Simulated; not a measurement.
# In4Ru: from a guess to a relaxed structure

The task: take a trial cell of In4Ru to zero force and stress.

Method: DFT PBE, scalar-relativistic, plane waves, PAW.

1 further run of the same task is left out (it didn't finish).

### 1 The system as given

Symmetry: Pm-3m, No. 221, cubic system. Conventional cell: a = 4.758 Å, b = 4.758 Å, c = 4.758 Å, α = 90.00°, β = 90.00°, γ = 90.00°. Around In (site symmetry m-3m) lie 6 In at 2.38 Å. In (site symmetry 4/mmm) is surrounded by 2 In at 2.38 Å. Ru (site symmetry m-3m) has 12 In at 3.36 Å as nearest neighbours.

Coordinates:

```
In Ru
1.0
     4.75828    0.00000    0.00000
     0.00000    4.75828    0.00000
     0.00000    0.00000    4.75828
In Ru
4 1
Direct
  0.50000 0.50000 0.50000
  0.00000 0.50000 0.50000
  0.50000 0.00000 0.50000
  0.50000 0.50000 0.00000
  0.00000 0.00000 0.00000
```

The cell is invented: species swapped into a database cell of Mn4N (Pm-3m, No. 221). Its size is a rough estimate.

### 2 The guess as it stands, on a coarse mesh

The input, input.yaml:

```yaml
crystal:
  lattice:
    - [4.75828498, 0.0, 0.0]
    - [0.0, 4.75828498, 0.0]
    - [0.0, 0.0, 4.75828498]
  atoms:
    - { symbol: In, position: [0.5, 0.5, 0.5] }
    - { symbol: In, position: [0.0, 0.5, 0.5] }
    - { symbol: In, position: [0.5, 0.0, 0.5] }
    - { symbol: In, position: [0.5, 0.5, 0.0] }
    - { symbol: Ru, position: [0.0, 0.0, 0.0] }
basis:
  ecutwfc: 420
kpoints:
  mp_grid: { grid: [4, 4, 4] }
hamiltonian:
  xc: pbe
scf:
  occupations: { method: gaussian, width: 0.1 }
  lower_state_search: "off"
output:
  forces: true
  stress: true
  eigenvalues: true
```

On the command line:

```sh
$ dft run input.yaml --threads 1 --pin off --max-ram 2560MiB --backend cpu --events-out ev --progress --plain --runs-dir out
```

Output, shortened:

```text
[...]
SCF converged after 7 iterations
Free energy (F): -28259.789631 eV
[...]
E sigma→0 (E₀):  -28259.774585 eV
Entropy (-TS):   -0.030092 eV (-6.018 meV/atom)
Fermi energy:    13.097068 eV
[...]
--- Forces (eV/Å), atoms counted from 1 ---
  atom   1  In    -0.00000000    -0.00000000     0.00000000
  atom   2  In     0.00000000    -0.00000000    -0.00000000
  atom   3  In    -0.00000000    -0.00000000    -0.00000000
  atom   4  In     0.00000000     0.00000000     0.00000000
  atom   5  Ru    -0.00000000     0.00000000    -0.00000000
[...]
--- Stress (GPa, compression-positive) ---
       31.757368       0.000000       0.000000
        0.000000      31.757368       0.000000
        0.000000       0.000000      31.757368
  P = ⅓ Tr σ = 31.7574 GPa (317.574 kbar)
--- Band table (eV; the first three rows and the last of 10) ---
[...]
```

It took 3 s on 1 thread of Arm Neoverse V1, shared host; peak memory 0.35 GiB.

From the probe: pressure 31.8 GPa, largest force 0.00 eV/Å, gap on this mesh none (metal). A guess like this is first relaxed loosely on the coarse mesh.

### 3 Rough relaxation on the coarse mesh

Edit input.yaml of step 2 so:

```diff
@@ -24 +24,6 @@
   eigenvalues: true
+relax:
+  adjacent_minimum: "off"
+  f_tol: 0.04
+  max_steps: 70
+  cell: { stress_tol: 0.4 }
```

On the command line:

```sh
$ dft run input.yaml --threads 1 --pin off --max-ram 2560MiB --backend cpu --events-out ev --progress --plain --runs-dir out
```

Output:

```text
Warning: RAYON_NUM_THREADS=1 ignored (pool sized by the plan → 1); use --threads N
Engine: dft, aarch64-unknown-linux-gnu
Pseudopotentials: kind: paw
Pseudopotential: In, paw, valence charge 13, recommended cutoff 420 eV (normal), In.paw
Pseudopotential: Ru, paw, valence charge 16, recommended cutoff 420 eV (normal), Ru.paw
Functional definition: PBE
  parameter kappa = 0.804
  parameter beta = 0.06672455060314922
  exchange = pbe_x(kappa = kappa, mu = beta*pi^2/3)
  correlation = pbe_c(beta = beta)
Crystal: 5 atoms, lattice volume = 107.734 Å³
Basis set: ecut = 420 eV, 2103 PW (Γ), exchange–correlation on 64×64×64 points (8 copies of the dense FFT grid, shifted against one another)
Bands: 41, of which v1, the nominal top of the filled ones, is band 34 counted from 1 (33 counted from 0)
Symmetry: 48 space group operations
Space group: Pm-3m (ITA 221), of the structure as read, at distance tolerance 4.8e-5 Å
k-points: 10 of 64
Non-local potential: In, projectors of the file, l = 0: 2, l = 1: 2, l = 2: 2, l = 3: 2
Non-local potential: Ru, projectors of the file, l = 0: 3, l = 1: 2, l = 2: 2, l = 3: 1
PAW form: soft (Blöchl's): semilocal exchange-correlation on the pseudo side does not see the compensation charge
PAW one-centre angular grid: In, 590 points (default); XC on 64 Gauss nodes
PAW one-centre angular grid: Ru, 590 points (default); XC on 64 Gauss nodes
Initial density: superposition of atomic densities (neutral atoms: chi_scale 0, normalization atom), corrected by the library's trained network
Initial wavefunctions: pseudopotential atomic-orbital guess
Functional: x = pbe(κ = 0.804, μ = 0.2195149727645171), c = pbe(β = 0.06672455060314922)
SCF iter   1: F=—  HF=-28259.798009 eV  |F-HF|=—  |Δ(HF+E_count)|=         —  Δρ=4.52e-3  dr2=3.43e-2  ethr=1.77e-3  ⟨swp⟩=7.6  Hψ=1792  notcnv=0
preconditioner: auto → Kerker (q_TF=auto, 2.527 Å⁻¹)  [metal: Δε(μ)=0.036 eV  Ē_g=14.269 eV  σ=0.100 eV  W_gap=0.20  n_scr=26 (ndim 8)  ℏωp=27.7 eV  f_vac=0.000  D(μ)=5.86/eV (n_scr^D=56)]
SCF iter   2: F=—  HF=-28259.792678 eV  |F-HF|=—  |Δ(HF+E_count)|=   5.33e-3  Δρ=2.31e-3  dr2=1.10e-2  ethr=5.04e-5  ⟨swp⟩=1.3  Hψ=522  notcnv=0
SCF iter   3: F=—  HF=-28259.789825 eV  |F-HF|=—  |Δ(HF+E_count)|=   2.85e-3  Δρ=5.54e-4  dr2=8.16e-4  ethr=1.61e-5  ⟨swp⟩=2.1  Hψ=518  notcnv=0
SCF iter   4: F=—  HF=-28259.789620 eV  |F-HF|=—  |Δ(HF+E_count)|=   2.06e-4  Δρ=1.83e-4  dr2=3.95e-5  ethr=1.20e-6  ⟨swp⟩=2.1  Hψ=715  notcnv=0
SCF iter   5: F=—  HF=-28259.789631 eV  |F-HF|=—  |Δ(HF+E_count)|=   1.11e-5  Δρ=4.91e-5  dr2=3.91e-6  ethr=5.81e-8  ⟨swp⟩=2.1  Hψ=639  notcnv=0
SCF iter   6: F=—  HF=-28259.789631 eV  |F-HF|=—  |Δ(HF+E_count)|=   2.81e-7  Δρ=1.68e-5  dr2=3.42e-7  ethr=5.76e-9  ⟨swp⟩=2.0  Hψ=437  notcnv=0
SCF iter   7: F=-28259.789631 eV  HF=-28259.789631 eV  |F-HF|=3.78e-9  |Δ(HF+E_count)|=   2.43e-8  Δρ=4.38e-6  dr2=1.87e-8  ethr=1.47e-10  ⟨swp⟩=9.0  Hψ=1757  notcnv=0
SCF 1 converged in 7 iterations: F = -28259.789631 eV  dr2 = 1.87e-8
relax step   1: F+E_penalty+E_count = -28259.78963097 eV  Δ(F+E_penalty+E_count) = +0.000e0 eV  max|allowed force component| = 3.687e-29 eV/Å  Δτ_max = 0.0000 Å  P = +31.757 GPa  Ω = 107.734 Å³  (7 SCF iters, dr2 threshold 1.00e-7 eV, accepted)
Crystal: 5 atoms, lattice volume = 124.270 Å³
Basis set: ecut = 420 eV, 2469 PW (Γ), exchange–correlation on 64×64×64 points (8 copies of the dense FFT grid, shifted against one another)
Initial density: handed on by an earlier stage of this run
Initial wavefunctions: those handed on with the density
iter 1 solved again at ethr=9.65e-4 eV; its pass at ethr=3.10e-3 eV (dr2=6.56e-1 eV) is discarded
SCF iter   1: F=—  HF=-28262.085526 eV  |F-HF|=—  |Δ(HF+E_count)|=         —  Δρ=1.57e-2  dr2=6.51e-1  ethr=9.65e-4  ⟨swp⟩=1.0  Hψ=2313  notcnv=0
preconditioner: auto → Kerker (q_TF=auto, 2.467 Å⁻¹)  [metal: Δε(μ)=0.071 eV  Ē_g=13.564 eV  σ=0.100 eV  W_gap=0.35  n_scr=26 (ndim 8)  ℏωp=25.8 eV  f_vac=0.000  D(μ)=6.98/eV (n_scr^D=80)]
SCF iter   2: F=—  HF=-28262.043989 eV  |F-HF|=—  |Δ(HF+E_count)|=   4.15e-2  Δρ=7.39e-3  dr2=1.58e-1  ethr=9.58e-4  ⟨swp⟩=1.4  Hψ=415  notcnv=0
SCF iter   3: F=—  HF=-28262.030904 eV  |F-HF|=—  |Δ(HF+E_count)|=   1.31e-2  Δρ=1.02e-3  dr2=3.12e-3  ethr=2.33e-4  ⟨swp⟩=1.2  Hψ=413  notcnv=0
SCF iter   4: F=—  HF=-28262.030674 eV  |F-HF|=—  |Δ(HF+E_count)|=   2.30e-4  Δρ=2.27e-4  dr2=8.95e-5  ethr=4.58e-6  ⟨swp⟩=2.0  Hψ=517  notcnv=0
SCF iter   5: F=—  HF=-28262.030413 eV  |F-HF|=—  |Δ(HF+E_count)|=   2.61e-4  Δρ=6.44e-5  dr2=1.21e-5  ethr=1.32e-7  ⟨swp⟩=2.0  Hψ=505  notcnv=0
SCF iter   6: F=—  HF=-28262.030413 eV  |F-HF|=—  |Δ(HF+E_count)|=   4.21e-7  Δρ=2.73e-5  dr2=1.25e-6  ethr=1.77e-8  ⟨swp⟩=2.2  Hψ=530  notcnv=0
SCF iter   7: F=-28262.030413 eV  HF=-28262.030413 eV  |F-HF|=8.83e-8  |Δ(HF+E_count)|=   6.28e-9  Δρ=9.90e-6  dr2=1.63e-7  ethr=7.35e-10  ⟨swp⟩=5.8  Hψ=1719  notcnv=0
SCF 2 converged in 7 iterations: F = -28262.030413 eV  dr2 = 1.63e-7
relax step   2: F+E_penalty+E_count = -28262.03041287 eV  Δ(F+E_penalty+E_count) = -2.241e0 eV  max|allowed force component| = 2.556e-29 eV/Å  Δτ_max = 0.0000 Å  P = +13.844 GPa  Ω = 124.270 Å³  energy of the carried Pulay correction = -6.923e-3 eV  (7 SCF iters, dr2 threshold 5.00e-7 eV, accepted)
Crystal: 5 atoms, lattice volume = 140.927 Å³
Basis set: ecut = 420 eV, 2777 PW (Γ), exchange–correlation on 64×64×64 points (8 copies of the dense FFT grid, shifted against one another)
iter 1 solved again at ethr=1.31e-3 eV; its pass at ethr=3.10e-3 eV (dr2=8.92e-1 eV) is discarded
SCF iter   1: F=—  HF=-28262.990380 eV  |F-HF|=—  |Δ(HF+E_count)|=         —  Δρ=1.63e-2  dr2=8.91e-1  ethr=1.31e-3  ⟨swp⟩=1.0  Hψ=2250  notcnv=0
preconditioner: auto → Kerker (q_TF=auto, 2.416 Å⁻¹)  [metal: Δε(μ)=0.051 eV  Ē_g=13.065 eV  σ=0.100 eV  W_gap=0.27  n_scr=32 (ndim 8)  ℏωp=24.2 eV  f_vac=0.000  D(μ)=9.38/eV (n_scr^D=92)]
SCF iter   2: F=—  HF=-28262.942294 eV  |F-HF|=—  |Δ(HF+E_count)|=   4.81e-2  Δρ=7.87e-3  dr2=2.28e-1  ethr=1.31e-3  ⟨swp⟩=1.1  Hψ=411  notcnv=0
SCF iter   3: F=—  HF=-28262.926185 eV  |F-HF|=—  |Δ(HF+E_count)|=   1.61e-2  Δρ=9.16e-4  dr2=3.05e-3  ethr=3.35e-4  ⟨swp⟩=1.1  Hψ=412  notcnv=0
SCF iter   4: F=—  HF=-28262.925893 eV  |F-HF|=—  |Δ(HF+E_count)|=   2.92e-4  Δρ=1.87e-4  dr2=1.05e-4  ethr=4.49e-6  ⟨swp⟩=2.0  Hψ=606  notcnv=0
SCF iter   5: F=—  HF=-28262.925414 eV  |F-HF|=—  |Δ(HF+E_count)|=   4.79e-4  Δρ=5.67e-5  dr2=6.84e-6  ethr=1.55e-7  ⟨swp⟩=2.1  Hψ=664  notcnv=0
SCF iter   6: F=—  HF=-28262.925413 eV  |F-HF|=—  |Δ(HF+E_count)|=   2.11e-7  Δρ=3.35e-5  dr2=2.58e-6  ethr=7.35e-10  ⟨swp⟩=7.5  Hψ=1922  notcnv=0
SCF iter   7: F=-28262.925413 eV  HF=-28262.925413 eV  |F-HF|=2.92e-7  |Δ(HF+E_count)|=   9.93e-9  Δρ=1.31e-5  dr2=4.39e-7  ethr=7.35e-10  ⟨swp⟩=3.0  Hψ=1491  notcnv=0
SCF 3 converged in 7 iterations: F = -28262.925413 eV  dr2 = 4.39e-7
relax step   3: F+E_penalty+E_count = -28262.92541315 eV  Δ(F+E_penalty+E_count) = -8.950e-1 eV  max|allowed force component| = 1.181e-29 eV/Å  Δτ_max = 0.0000 Å  P = +4.416 GPa  Ω = 140.927 Å³  energy of the carried Pulay correction = -1.297e-2 eV  (7 SCF iters, dr2 threshold 5.00e-7 eV, accepted)
[... 12 lines left out ...]
relax step   4: F+E_penalty+E_count = -28263.07924551 eV  Δ(F+E_penalty+E_count) = -1.538e-1 eV  max|allowed force component| = 3.045e-29 eV/Å  Δτ_max = 0.0000 Å  P = +0.613 GPa  Ω = 151.289 Å³  energy of the carried Pulay correction = -1.635e-2 eV  (7 SCF iters, dr2 threshold 5.00e-7 eV, accepted)
[... 13 lines left out ...]
relax step   5: F+E_penalty+E_count = -28263.08213587 eV  Δ(F+E_penalty+E_count) = -2.890e-3 eV  max|allowed force component| = 3.171e-29 eV/Å  Δτ_max = 0.0000 Å  P = -0.091 GPa  Ω = 153.510 Å³  energy of the carried Pulay correction = -1.704e-2 eV  (6 SCF iters, dr2 threshold 5.00e-7 eV, accepted)
[... 11 lines left out ...]
relax step   6: F+E_penalty+E_count = -28263.14702218 eV  Δ(F+E_penalty+E_count) = -6.489e-2 eV  max|allowed force component| = 1.885e-29 eV/Å  Δτ_max = 0.0000 Å  P = +0.809 GPa  Ω = 153.510 Å³  stress off target by 8.09e-1 GPa  SCF on the basis re-selected at this cell (its energy is not comparable with the rows above)  (6 SCF iters)
[... 12 lines left out ...]
relax step   7: F+E_penalty+E_count = -28263.15470339 eV  Δ(F+E_penalty+E_count) = -7.681e-3 eV  max|allowed force component| = 2.067e-29 eV/Å  Δτ_max = 0.0000 Å  P = +0.230 GPa  Ω = 156.112 Å³  energy of the carried Pulay correction = -6.713e-4 eV  (6 SCF iters, dr2 threshold 5.00e-7 eV, accepted)
iter 1 solved again at ethr=9.29e-7 eV; its pass at ethr=3.10e-3 eV (dr2=6.31e-4 eV) is discarded
SCF iter   1: F=—  HF=-28263.155395 eV  |F-HF|=—  |Δ(HF+E_count)|=         —  Δρ=3.59e-5  dr2=4.18e-7  ethr=9.29e-7  ⟨swp⟩=3.0  Hψ=2429  notcnv=0
eigensolver tolerance schedule: the retry pair's looser diagonalisation over-reported the residual by 1508.71 of it (diagonalisation noise at 0.83 of the residual, at the tolerance the schedule requests for it); recorded, not acted on — ethr = c·dr2/N_el stays at c = 1.0e-1
preconditioner: auto → Kerker (q_TF=auto, 2.375 Å⁻¹)  [metal: Δε(μ)=0.005 eV  Ē_g=12.742 eV  σ=0.100 eV  W_gap=0.03  n_scr=32 (ndim 8)  ℏωp=23.0 eV  f_vac=0.000  D(μ)=13.93/eV (n_scr^D=170)]
SCF iter   2: F=—  HF=-28263.155390 eV  |F-HF|=—  |Δ(HF+E_count)|=   5.19e-6  Δρ=1.76e-5  dr2=9.18e-8  ethr=6.15e-10  ⟨swp⟩=2.1  Hψ=762  notcnv=0
SCF iter   3: F=—  HF=-28263.155391 eV  |F-HF|=—  |Δ(HF+E_count)|=   8.31e-7  Δρ=4.27e-6  dr2=1.04e-8  ethr=1.35e-10  ⟨swp⟩=3.0  Hψ=794  notcnv=0
iter 4 did not close the SCF: its close was put off for the readings that it lacked (scf_convergence_deferred on its scf_iter line)
SCF iter   4: F=-28263.155391 eV  HF=-28263.155391 eV  |F-HF|=9.09e-11  |Δ(HF+E_count)|=   3.27e-8  Δρ=5.60e-7  dr2=8.20e-10  ethr=1.52e-11  ⟨swp⟩=2.0  Hψ=464  notcnv=0
iter 5 did not close the SCF: its close was put off for the readings that it lacked (scf_convergence_deferred on its scf_iter line)
SCF iter   5: F=-28263.155391 eV  HF=-28263.155391 eV  |F-HF|=0.00e0  |Δ(HF+E_count)|=  3.60e-10  Δρ=2.52e-7  dr2=1.69e-10  ethr=1.21e-12  ⟨swp⟩=2.0  Hψ=654  notcnv=0
SCF iter   6: F=-28263.155391 eV  HF=-28263.155391 eV  |F-HF|=7.28e-12  |Δ(HF+E_count)|=  3.64e-11  Δρ=9.18e-8  dr2=1.76e-11  ethr=1.00e-12  ⟨swp⟩=2.8  Hψ=1233  notcnv=0
SCF 8 converged in 6 iterations: F = -28263.155391 eV  dr2 = 1.76e-11
relax step   8: F+E_penalty+E_count = -28263.15539099 eV  Δ(F+E_penalty+E_count) = -6.876e-4 eV  max|allowed force component| = 2.772e-29 eV/Å  Δτ_max = 0.0000 Å  P = +0.226 GPa  Ω = 156.112 Å³  stress off target by 2.26e-1 GPa  SCF on the basis re-selected at this cell (its energy is not comparable with the rows above)  (6 SCF iters)
basis re-selected at this cell: Δ(F+E_penalty+E_count) = -6.876e-4 eV, ΔP = -0.003 GPa vs the last step (what re-selecting the basis moved, of the pressure what is left beyond the Pulay correction that the steps carried, after the strain that the cell walked since its last selection, with what the two solves' SCF thresholds leave and, on support functions, any second-order correction that the steps lacked; it is no measure of the basis error at this ecutwfc). This SCF's stress stands 2.26e-1 GPa from its target on what of the cell is left free (relax.cell.stress_tol is 4.00e-1 GPa) and its largest allowed force component is 2.77e-29 eV/Å (relax.f_tol is 4.00e-2 eV/Å): within both
SCF converged after 6 iterations
Free energy (F): -28263.155391 eV
Harris-Foulkes:  -28263.155391 eV  (|F-HF|=7.28e-12)
Internal energy: -28263.085751 eV  (E = F + TS)
E sigma→0 (E₀):  -28263.120571 eV
Entropy (-TS):   -0.069640 eV (-13.928 meV/atom)
Fermi energy:    7.835071 eV
--- Per-component energies (eV) ---
  E_band       = -504.307034
  E_kinetic    = 1479.197100
  E_local      = -7379.208583  (includes V_loc(G=0)·N_el)
  E_nonlocal   = 1814.507600
  E_hartree    = 2817.337642
  E_xc         = -1047.779093
  E_vxc        = -629.910413  (∫ρ·V_xc dr)
  E_paw        = -20073.215773  (= ΣΔE_a)
  E_vpaw       = -1423.568163  (= ΣTr[D̂ρ^β])
  E_aug_tail   = -0.000073  (compensation charges beyond the density's cutoff)
  E_ewald      = -5873.924571
  E_smearing   = -0.069640  (= −TS)
  E_closure    = 0.000000  (closes the sum)
  Σ components = -28263.155391   (vs F -28263.155391, Δ=0.00e0)
--- Forces (eV/Å), atoms counted from 1 ---
  atom   1  In    -0.00000000    -0.00000000     0.00000000
  atom   2  In    -0.00000000    -0.00000000    -0.00000000
  atom   3  In     0.00000000     0.00000000     0.00000000
  atom   4  In    -0.00000000     0.00000000    -0.00000000
  atom   5  Ru     0.00000000     0.00000000     0.00000000
  max |Σ_I F_I| component: 2.97e-29 eV/Å
--- Stress (GPa, compression-positive) ---
        0.226318      -0.000000      -0.000000
       -0.000000       0.226318      -0.000000
       -0.000000      -0.000000       0.226318
  P = ⅓ Tr σ = 0.2263 GPa (2.263 kbar)
--- Band table (eV; the first three rows and the last of 10) ---
  k-point 0: bands = ["-63.3056", "-33.3446", "-33.3446", "-33.3446", "-8.1967", "-8.1967", "-7.6933", "-7.6933", "-7.6933", "-7.3348", "-6.8941", "-6.8941", "-6.8756", "-6.8756", "-6.8756", "-6.8559", "-6.8559", "-6.8559", "-6.8075", "-6.7200", "-6.7200", "-6.7200", "-6.3579", "-6.3579", "-1.0686", "4.5792", "4.5792", "5.0910", "5.0910", "5.0910", "6.6262", "7.6509", "7.6509", "7.6509", "7.8442", "7.8442", "10.5788", "10.5788", "10.5788", "10.8084", "10.8084"]
  k-point 1: bands = ["-63.3056", "-33.3447", "-33.3447", "-33.3447", "-8.1961", "-8.0661", "-7.6919", "-7.6362", "-7.6362", "-7.2829", "-6.9088", "-6.9088", "-6.8936", "-6.8826", "-6.8756", "-6.8573", "-6.8561", "-6.8561", "-6.8177", "-6.7575", "-6.7575", "-6.7202", "-6.5467", "-6.3585", "-0.8619", "2.6992", "4.7077", "5.2679", "5.2679", "6.0644", "7.5095", "7.6492", "7.6492", "7.6560", "7.7254", "8.7150", "9.0009", "9.7042", "9.7042", "10.5731", "11.1223"]
  k-point 2: bands = ["-63.3056", "-33.3447", "-33.3447", "-33.3447", "-8.1956", "-7.9219", "-7.6906", "-7.5669", "-7.5669", "-7.1166", "-6.9671", "-6.9671", "-6.9158", "-6.8756", "-6.8646", "-6.8586", "-6.8563", "-6.8563", "-6.8412", "-6.8344", "-6.7820", "-6.7820", "-6.7204", "-6.3591", "-0.5628", "1.6903", "4.8645", "5.4671", "5.4671", "6.6609", "7.1555", "7.6498", "7.6612", "7.7570", "7.7570", "7.9419", "8.8626", "8.8626", "10.4289", "11.6352", "11.6352"]
  k-point 9: bands = ["-63.3056", "-33.3447", "-33.3447", "-33.3447", "-7.5666", "-7.5666", "-7.4037", "-7.4037", "-7.4037", "-7.1410", "-7.1410", "-7.1410", "-6.9710", "-6.9710", "-6.9710", "-6.9663", "-6.9663", "-6.9663", "-6.8991", "-6.8406", "-6.8406", "-6.8339", "-6.8339", "-6.8339", "0.5790", "2.3612", "2.3612", "2.3612", "6.4883", "6.4883", "6.4883", "7.7873", "7.7873", "7.8812", "7.8812", "7.8812", "8.1151", "12.5779", "12.5779", "13.7014", "13.7014"]
--- Relaxed structure (6 steps of the walk, 6 accepted, 2 SCFs on fresh bases) ---
  F+E_penalty+E_count = -28263.15539099 eV   max|allowed force component| = 2.772e-29 eV/Å   (the final SCF, on the basis selected at the relaxed cell)
  cell:  # Å, volume = 156.1119 Å³
    - [5.384499204406763, 2.8206848977171393e-33, 2.567906592516315e-34]
    - [2.5638942384655077e-33, 5.384499204406763, -5.135813185032629e-34]
    - [-7.703719777548943e-34, -5.135813185032629e-34, 5.384499204406763]
  atoms:
    - { symbol: In, position: [0.5, 0.5, 0.5] }
    - { symbol: In, position: [-2.5613273438730713e-36, 0.5, 0.5] }
    - { symbol: In, position: [0.5, 5.164816451428013e-37, 0.5] }
    - { symbol: In, position: [0.5, 0.5, -6.324265045431072e-38] }
    - { symbol: Ru, position: [7.062095973418409e-37, -2.9381481359591135e-37, -2.7405148534289835e-37] }
```

Wall time 30 s (1 thread of Arm Neoverse V1, shared host); peak memory 0.4 GiB.

Step by step:

```csv
step,energy from step 1 (eV/cell),largest force component (eV/Å),pressure (GPa),volume (Å³)
1,0.0000,0.0000,31.76,107.73
2,-2.2408,0.0000,13.84,124.27
3,-3.1358,0.0000,4.42,140.93
4,-3.2896,0.0000,0.61,151.29
5,-3.2925,0.0000,-0.09,153.51
6,-3.3574,0.0000,0.81,153.51
7,-3.3651,0.0000,0.23,156.11
8,-3.3658,0.0000,0.23,156.11
```

Step 1 is the start. Steps 6, 8 each repeat the geometry before them on a plane-wave basis chosen anew, so the energy can jump there without any move.

|  | before | after | change |
| --- | --- | --- | --- |
| a (Å) | 4.758 | 5.384 | +13.2 % |
| b (Å) | 4.758 | 5.384 | +13.2 % |
| c (Å) | 4.758 | 5.384 | +13.2 % |
| volume (Å³/atom) | 21.55 | 31.22 | +44.9 % |
| shortest distance (Å) | 2.379 | 2.692 | +13.2 % |
| space group (0.01 Å) | Pm-3m | Pm-3m | same |

The run keeps the 48 symmetry operations of the start, so it could not have lowered the symmetry.

### 4 Spin check on a coarse mesh

The input, input.yaml:

```yaml
crystal:
  lattice:
    - [5.3844992044, 0.0, 0.0]
    - [0.0, 5.3844992044, 0.0]
    - [0.0, 0.0, 5.3844992044]
  atoms:
    - { symbol: In, position: [0.5, 0.5, 0.5] }
    - { symbol: In, position: [0.0, 0.5, 0.5] }
    - { symbol: In, position: [0.5, 0.0, 0.5] }
    - { symbol: In, position: [0.5, 0.5, 0.0] }
    - { symbol: Ru, position: [0.0, 0.0, 0.0], spin: 1.0 }
basis:
  ecutwfc: 420
kpoints:
  mp_grid: { grid: [4, 4, 4] }
hamiltonian:
  xc: pbe
scf:
  occupations: { method: gaussian, width: 0.1 }
  lower_state_search: "off"
output:
  forces: true
  stress: true
  eigenvalues: true
  populations: true
magnetization:
  spin_polarized: true
```

On the command line:

```sh
$ dft run input.yaml --threads 1 --pin off --max-ram 2560MiB --backend cpu --events-out ev --progress --plain --runs-dir out
```

Output, shortened:

```text
[...]
SCF converged after 24 iterations
an eigenvalue changed by more than its tolerance at an iteration that met the thresholds in force, so the SCF went on 1 time: the last check found none over its tolerance
Magnetization: 2.3214 μB (35.1607 up, 32.8393 down)
Absolute magnetization: 2.7230 μB (∫|ρ↑−ρ↓|, with the PAW one-centre terms)
[...]
        0.000000       1.437993       0.000000
        0.000000       0.000000       1.437993
  P = ⅓ Tr σ = 1.4380 GPa (14.380 kbar)
--- Band table (eV; the first three rows and the last of 20) ---
[...]
--- Löwdin populations: 5 sites ---
  site symbol       q [e]    m [muB]
     0     In     13.3598     0.0062
     1     In     12.8971    -0.0697
     2     In     12.8971    -0.0697
     3     In     12.8971    -0.0697
     4     Ru     15.8223     2.5305
  spilling = 0.001860 (of n_electrons = 68.000000)
```

Wall time 23 s (1 thread of Arm Neoverse V1, shared host); peak memory 0.46 GiB.

By site:

```
atom  moment in the atom's sphere (μB)  Löwdin electrons
 In1                              0.00             13.36
 In2                             -0.01             12.90
 In3                             -0.01             12.90
 In4                             -0.01             12.90
 Ru5                              2.44             15.82
```

The same cell is solved with trial moments on Ru. The largest site moment that stays is 2.44 μB and the cell's total 2.32 μB. The workflow keeps spin only above 0.25 μB on a site, so spin is kept from here on.

[end of part 1 of 3]
